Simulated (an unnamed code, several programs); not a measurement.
BeSiAs2, ordered on the zincblende lattice (P-4m2) with 4 atoms a cell, relaxed with r2SCAN in the unnamed code (plane waves, PAW): space group P-4m2 (No. 115), tetragonal; conventional cell a = 3.769 Å, c = 5.319 Å, 18.89 Å³ an atom. Around Be lie 4 As at 2.25 Å; around As lie 2 Be at 2.25 Å and 2 Si at 2.37 Å; around Si lie 4 As at 2.37 Å. The cell was then scaled with its shape and fractional coordinates held, which makes it stiffer than a relaxed compression. Note: simulated data, non-magnetic, for a generated structure that need not be the stable one.

```csv
V (Å³/atom),E (meV/atom)
17.756,20.57
18.889,0.00
19.456,4.37
20.022,16.65
```

Q: Pass a cubic E = c₀ + c₁u + c₂u² + c₃u³, with u = V − 19.031 Å³, through these points.

A: c₀ = 0.27, c₁ = +3.935, c₂ = 13.958, c₃ = -1.2650 (meV and Å³).

Q: Where is the minimum, and what bulk modulus follows?

A: dE/du = 0 at u = -0.138, so V₀ = 18.89 Å³. B = V₀ d²E/dV² = 18.89 × (2c₂ + 6c₃u) = 18.89 × 28.967 = 547 meV/Å³, and 1 meV/Å³ is 0.16022 GPa: 88 GPa. A third-order Birch-Murnaghan fit to all five points gives 18.89 Å³ and 87 GPa.

Q: Predict the energy and the pressure at the withheld volume, 18.322 Å³.

A: With u = -0.709: E ≈ 4.95 meV and P = −dE/dV ≈ +2.85 GPa. The run gives 4.88 meV and, from its stress, +2.83 GPa.

Time and hardware: 5 of the runs behind this (r2SCAN single point; inputs of 4 atoms) took 6.2 to 6.5 s of wall time each (median 6.4 s), on 2 threads of Arm Neoverse V1. Launch command: `dft run input.yaml --threads 2 --pin off --max-ram 2764MiB --backend cpu --events-out ev --progress --plain --runs-dir out`. The hosts were shared, and the unnamed code was a development build.
